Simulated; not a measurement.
# F started in the widest void in zincblende BeS, 65 atoms, charge −1, part 2 of 2

PAW. Earlier steps stand in the parts before.

**4. Elastic band between the two sites**

File in.yaml:

```yaml
crystal:
  lattice:
    - [9.675994, 0.000000, 0.000000]
    - [0.000000, 9.675994, 0.000000]
    - [0.000000, 0.000000, 9.675994]
  atoms:
    - { symbol: Be, position: [0.999430, 0.999564, 0.000236] }
    - { symbol: Be, position: [0.999682, 0.998497, 0.500766] }
    - { symbol: Be, position: [0.999703, 0.500093, 0.999198] }
    - { symbol: Be, position: [0.998256, 0.499750, 0.500400] }
    - { symbol: Be, position: [0.502092, 0.001258, 0.002009] }
    - { symbol: Be, position: [0.500823, 0.995197, 0.501307] }
    - { symbol: Be, position: [0.500911, 0.500639, 0.995926] }
    - { symbol: Be, position: [0.484160, 0.479217, 0.480105] }
    - { symbol: Be, position: [0.248829, 0.248459, 0.996153] }
    - { symbol: Be, position: [0.252696, 0.250398, 0.499040] }
    - { symbol: Be, position: [0.249548, 0.749384, 0.000054] }
    - { symbol: Be, position: [0.248669, 0.753305, 0.500821] }
    - { symbol: Be, position: [0.747619, 0.247645, 0.002404] }
    - { symbol: Be, position: [0.757498, 0.247070, 0.502123] }
    - { symbol: Be, position: [0.749577, 0.749720, 0.999530] }
    - { symbol: Be, position: [0.747482, 0.746712, 0.501452] }
    - { symbol: Be, position: [0.248807, 0.995530, 0.249093] }
    - { symbol: Be, position: [0.249651, 0.999325, 0.750086] }
    - { symbol: Be, position: [0.252936, 0.498197, 0.251107] }
    - { symbol: Be, position: [0.248649, 0.500259, 0.754008] }
    - { symbol: Be, position: [0.747642, 0.001699, 0.248440] }
    - { symbol: Be, position: [0.749458, 0.998963, 0.750292] }
    - { symbol: Be, position: [0.757418, 0.501673, 0.247570] }
    - { symbol: Be, position: [0.747511, 0.500642, 0.747372] }
    - { symbol: Be, position: [0.998493, 0.249070, 0.249700] }
    - { symbol: Be, position: [0.999753, 0.248681, 0.750866] }
    - { symbol: Be, position: [0.999780, 0.750177, 0.249372] }
    - { symbol: Be, position: [0.999219, 0.749152, 0.749846] }
    - { symbol: Be, position: [0.484114, 0.269505, 0.270350] }
    - { symbol: Be, position: [0.500661, 0.248037, 0.753888] }
    - { symbol: Be, position: [0.500697, 0.753101, 0.248728] }
    - { symbol: Be, position: [0.501754, 0.747168, 0.747868] }
    - { symbol: S, position: [0.125629, 0.124496, 0.125260] }
    - { symbol: S, position: [0.124274, 0.124036, 0.626035] }
    - { symbol: S, position: [0.124270, 0.625147, 0.124944] }
    - { symbol: S, position: [0.125413, 0.624886, 0.625646] }
    - { symbol: S, position: [0.621520, 0.128015, 0.128928] }
    - { symbol: S, position: [0.625666, 0.124699, 0.625221] }
    - { symbol: S, position: [0.625709, 0.624547, 0.125383] }
    - { symbol: S, position: [0.621203, 0.620729, 0.621628] }
    - { symbol: S, position: [0.372576, 0.377193, 0.111292] }
    - { symbol: S, position: [0.372201, 0.372130, 0.639445] }
    - { symbol: S, position: [0.375390, 0.875019, 0.122942] }
    - { symbol: S, position: [0.375348, 0.874140, 0.627917] }
    - { symbol: S, position: [0.877062, 0.374247, 0.122497] }
    - { symbol: S, position: [0.877044, 0.374793, 0.628228] }
    - { symbol: S, position: [0.874407, 0.875303, 0.125144] }
    - { symbol: S, position: [0.874196, 0.873762, 0.625563] }
    - { symbol: S, position: [0.372466, 0.110511, 0.378016] }
    - { symbol: S, position: [0.375437, 0.122084, 0.875905] }
    - { symbol: S, position: [0.372290, 0.638541, 0.372980] }
    - { symbol: S, position: [0.375296, 0.627099, 0.875038] }
    - { symbol: S, position: [0.877113, 0.121698, 0.375062] }
    - { symbol: S, position: [0.874373, 0.124327, 0.876091] }
    - { symbol: S, position: [0.877004, 0.627458, 0.375594] }
    - { symbol: S, position: [0.874227, 0.624749, 0.874573] }
    - { symbol: S, position: [0.117977, 0.374705, 0.375549] }
    - { symbol: S, position: [0.122753, 0.374555, 0.875486] }
    - { symbol: S, position: [0.122769, 0.874731, 0.375333] }
    - { symbol: S, position: [0.124521, 0.874617, 0.875433] }
    - { symbol: S, position: [0.649315, 0.374813, 0.375402] }
    - { symbol: S, position: [0.627394, 0.374439, 0.875356] }
    - { symbol: S, position: [0.627365, 0.874460, 0.375313] }
    - { symbol: S, position: [0.625008, 0.874461, 0.875238] }
    - { symbol: F, position: [0.391673, 0.374642, 0.375684] }
  symmetry: { detect: false }
kpoints:
  mp_grid: { grid: [1, 1, 1], shift: [0.25, 0.25, 0.25] }
hamiltonian:
  xc: pbesol
total_charge: -1
scf:
  occupations: { method: fermi_dirac, width: 0.01 }
neb:
  images: 5
  f_tol: 0.06
  max_iterations: 90
  relax_end_points: true
  final_atoms:
    - { symbol: Be, position: [0.999430, 0.999564, 0.000236] }
    - { symbol: Be, position: [0.999682, 0.998497, 0.500766] }
    - { symbol: Be, position: [0.999703, 0.500093, 0.999198] }
    - { symbol: Be, position: [0.998256, 0.499750, 0.500400] }
    - { symbol: Be, position: [0.502092, 0.001258, 0.002009] }
    - { symbol: Be, position: [0.500823, 0.995197, 0.501307] }
    - { symbol: Be, position: [0.500911, 0.500639, 0.995926] }
    - { symbol: Be, position: [0.484160, 0.479217, 0.480105] }
    - { symbol: Be, position: [0.248829, 0.248459, 0.996153] }
    - { symbol: Be, position: [0.252696, 0.250398, 0.499040] }
    - { symbol: Be, position: [0.249548, 0.749384, 0.000054] }
    - { symbol: Be, position: [0.248669, 0.753305, 0.500821] }
    - { symbol: Be, position: [0.747619, 0.247645, 0.002404] }
    - { symbol: Be, position: [0.757498, 0.247070, 0.502123] }
    - { symbol: Be, position: [0.749577, 0.749720, 0.999530] }
    - { symbol: Be, position: [0.747482, 0.746712, 0.501452] }
    - { symbol: Be, position: [0.248807, 0.995530, 0.249093] }
    - { symbol: Be, position: [0.249651, 0.999325, 0.750086] }
    - { symbol: Be, position: [0.252936, 0.498197, 0.251107] }
    - { symbol: Be, position: [0.248649, 0.500259, 0.754008] }
    - { symbol: Be, position: [0.747642, 0.001699, 0.248440] }
    - { symbol: Be, position: [0.749458, 0.998963, 0.750292] }
    - { symbol: Be, position: [0.757418, 0.501673, 0.247570] }
    - { symbol: Be, position: [0.747511, 0.500642, 0.747372] }
    - { symbol: Be, position: [0.998493, 0.249070, 0.249700] }
    - { symbol: Be, position: [0.999753, 0.248681, 0.750866] }
    - { symbol: Be, position: [0.999780, 0.750177, 0.249372] }
    - { symbol: Be, position: [0.999219, 0.749152, 0.749846] }
    - { symbol: Be, position: [0.484114, 0.269505, 0.270350] }
    - { symbol: Be, position: [0.500661, 0.248037, 0.753888] }
    - { symbol: Be, position: [0.500697, 0.753101, 0.248728] }
    - { symbol: Be, position: [0.501754, 0.747168, 0.747868] }
    - { symbol: S, position: [0.125629, 0.124496, 0.125260] }
    - { symbol: S, position: [0.124274, 0.124036, 0.626035] }
    - { symbol: S, position: [0.124270, 0.625147, 0.124944] }
    - { symbol: S, position: [0.125413, 0.624886, 0.625646] }
    - { symbol: S, position: [0.621520, 0.128015, 0.128928] }
    - { symbol: S, position: [0.625666, 0.124699, 0.625221] }
    - { symbol: S, position: [0.625709, 0.624547, 0.125383] }
    - { symbol: S, position: [0.621203, 0.620729, 0.621628] }
    - { symbol: S, position: [0.372576, 0.377193, 0.111292] }
    - { symbol: S, position: [0.372201, 0.372130, 0.639445] }
    - { symbol: S, position: [0.375390, 0.875019, 0.122942] }
    - { symbol: S, position: [0.375348, 0.874140, 0.627917] }
    - { symbol: S, position: [0.877062, 0.374247, 0.122497] }
    - { symbol: S, position: [0.877044, 0.374793, 0.628228] }
    - { symbol: S, position: [0.874407, 0.875303, 0.125144] }
    - { symbol: S, position: [0.874196, 0.873762, 0.625563] }
    - { symbol: S, position: [0.372466, 0.110511, 0.378016] }
    - { symbol: S, position: [0.375437, 0.122084, 0.875905] }
    - { symbol: S, position: [0.372290, 0.638541, 0.372980] }
    - { symbol: S, position: [0.375296, 0.627099, 0.875038] }
    - { symbol: S, position: [0.877113, 0.121698, 0.375062] }
    - { symbol: S, position: [0.874373, 0.124327, 0.876091] }
    - { symbol: S, position: [0.877004, 0.627458, 0.375594] }
    - { symbol: S, position: [0.874227, 0.624749, 0.874573] }
    - { symbol: S, position: [0.117977, 0.374705, 0.375549] }
    - { symbol: S, position: [0.122753, 0.374555, 0.875486] }
    - { symbol: S, position: [0.122769, 0.874731, 0.375333] }
    - { symbol: S, position: [0.124521, 0.874617, 0.875433] }
    - { symbol: S, position: [0.649315, 0.374813, 0.375402] }
    - { symbol: S, position: [0.627394, 0.374439, 0.875356] }
    - { symbol: S, position: [0.627365, 0.874460, 0.375313] }
    - { symbol: S, position: [0.625008, 0.874461, 0.875238] }
    - { symbol: F, position: [0.266673, 0.499642, 0.500684] }
```

The run is started by

```sh
$ dft run in.yaml --threads 8 --pin off --max-ram 118750MiB --runs-dir r --events-out ev --progress --plain --backend cuda --devices 0, --max-vram 170GiB
```

The log of this run was not kept. Its report gave:

```tsv
item	value
plane waves	17773
k points	1
bands	197
electrons	264
SCF iterations of the last step	5
free energy (eV)	-32068.5887
E at zero smearing (eV)	-32068.5887
Fermi energy (eV)	7.509
largest force (eV/Å)	0.008 on atom 8
```

It took 24 s on 1 × NVIDIA GB200 with 8 threads of Arm Neoverse-V2, shared host; peak host memory 2.2 GiB.

Images of the final band:

```tsv
image	path (Å)	energy (eV)	F65: x	y	z (Å)
0	0.00	0.000	3.790	3.624	3.633
1	0.81	0.093	3.437	3.863	3.870
2	1.61	0.988	3.172	4.301	4.309
3	2.42	1.618	3.020	4.801	4.809
4	3.09	1.198	3.094	5.218	5.225
5	3.76	0.361	3.293	5.612	5.620
6	4.44	0.021	3.507	5.920	5.926
```

At the highest image the nearest atoms to F65 are Be8 at 1.54 Å, S51 at 2.26 Å, S42 at 2.26 Å, Be19 at 2.45 Å, Be10 at 2.45 Å.

The barrier read from these images is 1.62 eV, at the single k point (¼, ¼, ¼) in a cell of 65 atoms.

**5. HSE06 on the same atoms**

File in.yaml:

```yaml
crystal:
  lattice:
    - [9.675994, 0.000000, 0.000000]
    - [0.000000, 9.675994, 0.000000]
    - [0.000000, 0.000000, 9.675994]
  atoms:
    - { symbol: Be, position: [0.001147, 0.998278, 0.999035] }
    - { symbol: Be, position: [0.997512, 0.998384, 0.499221] }
    - { symbol: Be, position: [0.997512, 0.498463, 0.999140] }
    - { symbol: Be, position: [0.001007, 0.498088, 0.498844] }
    - { symbol: Be, position: [0.501651, 0.998397, 0.999155] }
    - { symbol: Be, position: [0.500698, 0.998519, 0.499126] }
    - { symbol: Be, position: [0.500698, 0.498370, 0.999274] }
    - { symbol: Be, position: [0.471228, 0.498224, 0.498938] }
    - { symbol: Be, position: [0.249261, 0.248549, 0.001083] }
    - { symbol: Be, position: [0.254562, 0.249889, 0.508841] }
    - { symbol: Be, position: [0.249439, 0.748323, 0.997220] }
    - { symbol: Be, position: [0.254923, 0.747423, 0.489351] }
    - { symbol: Be, position: [0.752737, 0.248650, 0.002726] }
    - { symbol: Be, position: [0.745320, 0.250701, 0.499883] }
    - { symbol: Be, position: [0.752771, 0.748118, 0.995499] }
    - { symbol: Be, position: [0.745435, 0.746056, 0.498312] }
    - { symbol: Be, position: [0.249262, 0.000328, 0.249306] }
    - { symbol: Be, position: [0.249438, 0.996464, 0.749080] }
    - { symbol: Be, position: [0.254559, 0.508080, 0.250645] }
    - { symbol: Be, position: [0.254926, 0.488591, 0.748178] }
    - { symbol: Be, position: [0.752738, 0.001970, 0.249406] }
    - { symbol: Be, position: [0.752770, 0.994744, 0.748874] }
    - { symbol: Be, position: [0.745322, 0.499125, 0.251455] }
    - { symbol: Be, position: [0.745432, 0.497554, 0.746811] }
    - { symbol: Be, position: [0.998771, 0.250076, 0.250833] }
    - { symbol: Be, position: [0.998640, 0.247886, 0.749551] }
    - { symbol: Be, position: [0.998640, 0.748794, 0.248643] }
    - { symbol: Be, position: [0.999509, 0.746136, 0.746893] }
    - { symbol: Be, position: [0.498819, 0.249435, 0.250191] }
    - { symbol: Be, position: [0.510422, 0.229864, 0.768223] }
    - { symbol: Be, position: [0.510428, 0.767468, 0.230620] }
    - { symbol: Be, position: [0.499155, 0.747197, 0.747952] }
    - { symbol: S, position: [0.123379, 0.124710, 0.125467] }
    - { symbol: S, position: [0.122831, 0.121496, 0.625618] }
    - { symbol: S, position: [0.122831, 0.624861, 0.122253] }
    - { symbol: S, position: [0.124733, 0.624818, 0.625575] }
    - { symbol: S, position: [0.625658, 0.124619, 0.125375] }
    - { symbol: S, position: [0.629154, 0.118717, 0.626678] }
    - { symbol: S, position: [0.629155, 0.625922, 0.119472] }
    - { symbol: S, position: [0.617560, 0.620597, 0.621350] }
    - { symbol: S, position: [0.374650, 0.375341, 0.124954] }
    - { symbol: S, position: [0.387462, 0.342684, 0.656147] }
    - { symbol: S, position: [0.373197, 0.881360, 0.116956] }
    - { symbol: S, position: [0.374928, 0.873312, 0.622910] }
    - { symbol: S, position: [0.873996, 0.374979, 0.127397] }
    - { symbol: S, position: [0.873559, 0.373802, 0.624261] }
    - { symbol: S, position: [0.875312, 0.874678, 0.123384] }
    - { symbol: S, position: [0.874143, 0.870499, 0.623005] }
    - { symbol: S, position: [0.374650, 0.124198, 0.376097] }
    - { symbol: S, position: [0.373197, 0.116197, 0.882119] }
    - { symbol: S, position: [0.387466, 0.655390, 0.343441] }
    - { symbol: S, position: [0.374928, 0.622153, 0.874067] }
    - { symbol: S, position: [0.873995, 0.126642, 0.375737] }
    - { symbol: S, position: [0.875311, 0.122628, 0.875434] }
    - { symbol: S, position: [0.873560, 0.623505, 0.374558] }
    - { symbol: S, position: [0.874142, 0.622248, 0.871254] }
    - { symbol: S, position: [0.122983, 0.371402, 0.372159] }
    - { symbol: S, position: [0.122654, 0.372741, 0.876413] }
    - { symbol: S, position: [0.122654, 0.875657, 0.373497] }
    - { symbol: S, position: [0.123563, 0.872421, 0.873179] }
    - { symbol: S, position: [0.617147, 0.376486, 0.377239] }
    - { symbol: S, position: [0.629269, 0.371470, 0.879728] }
    - { symbol: S, position: [0.629271, 0.878973, 0.372226] }
    - { symbol: S, position: [0.625690, 0.872742, 0.873498] }
    - { symbol: F, position: [0.312148, 0.496226, 0.496981] }
  symmetry: { detect: false }
kpoints:
  mp_grid: { grid: [1, 1, 1], shift: [0.25, 0.25, 0.25] }
hamiltonian:
  xc: hse06
total_charge: -1
scf:
  occupations: { method: fermi_dirac, width: 0.01 }
output:
  forces: true
  eigenvalues: true
  populations: true
  charged_corrections: { epsilon: 7.1 }
  eigenstates: { kpoints: [[0.25, 0.25, 0.25]], e_range: [-6.0, 6.0], localisation: true }
```

The run is started by

```sh
$ dft run in.yaml --threads 8 --pin off --max-ram 118750MiB --runs-dir r --events-out ev --progress --plain --backend cuda --devices 0, --max-vram 170GiB
```

Only the run's report was kept, not its log:

```tsv
item	value
plane waves	17773
k points	1
bands	197
electrons	264
SCF iterations	15
outer exchange loops	2
free energy (eV)	-32726.3700
E at zero smearing (eV)	-32726.3700
Fermi energy (eV)	7.425
largest force (eV/Å)	0.316 on atom 65
monopole term (eV)	0.297
```

It took 8 s on 1 × NVIDIA GB200 with 8 threads of Arm Neoverse-V2, shared host; peak host memory 2.9 GiB.

Spacing of the frontier levels at the single k point (¼, ¼, ¼): 4.21 eV (5.321 to 9.529 eV). This point lies off Γ, so the spacing can exceed the gap by much.

Frontier states and how far they spread:

```tsv
level (eV)	spin	filling	atoms sharing it	main element	its share	largest atom
-0.40	both	2.00	10.3	S	0.78	S42 (0.20)
0.00	both	2.00	9.9	S	0.61	S42 (0.17)
4.21	both	0.00	60.4	Be	0.59	–
4.29	both	0.00	59.5	Be	0.58	–
4.34	both	0.00	59.6	Be	0.58	–
```

**6. Summary of results**

What follows sums up all 2 parts.

| level | time | top filled to lowest empty (eV) |
| --- | --- | --- |
| PBEsol, relaxation | 6.2 s (GPU) | 3.67 |
| HSE06 | 9 s (GPU) | 4.84 |
| HSE06, at the band's top | 8 s (GPU) | 4.21 |

```
                   quantity                              value
                 relaxation  11 recorded steps, 1.65 eV gained
              largest shift                       0.31 Å (Be8)
barrier forwards, backwards                      1.62, 1.60 eV
                       jump                        F by 3.26 Å
            band iterations                                 10
    top less start by HSE06                            1.73 eV
```

**In words.** Relaxation gains 1.65 eV, with shifts up to 0.31 Å (Be8). The PBEsol barrier is 1.62 eV forwards and 1.60 eV back, about 63 times kT at 300 K, without charge corrections. The cell's size and k points aren't converged for it. The top is a first-order saddle. On the same two geometries HSE06 gives 1.73 eV. At the same k points, PBEsol gives a spacing 1.17 eV smaller than the 4.84 eV of HSE06. In a defect cell this spacing can involve defect levels, so it need not be the gap.
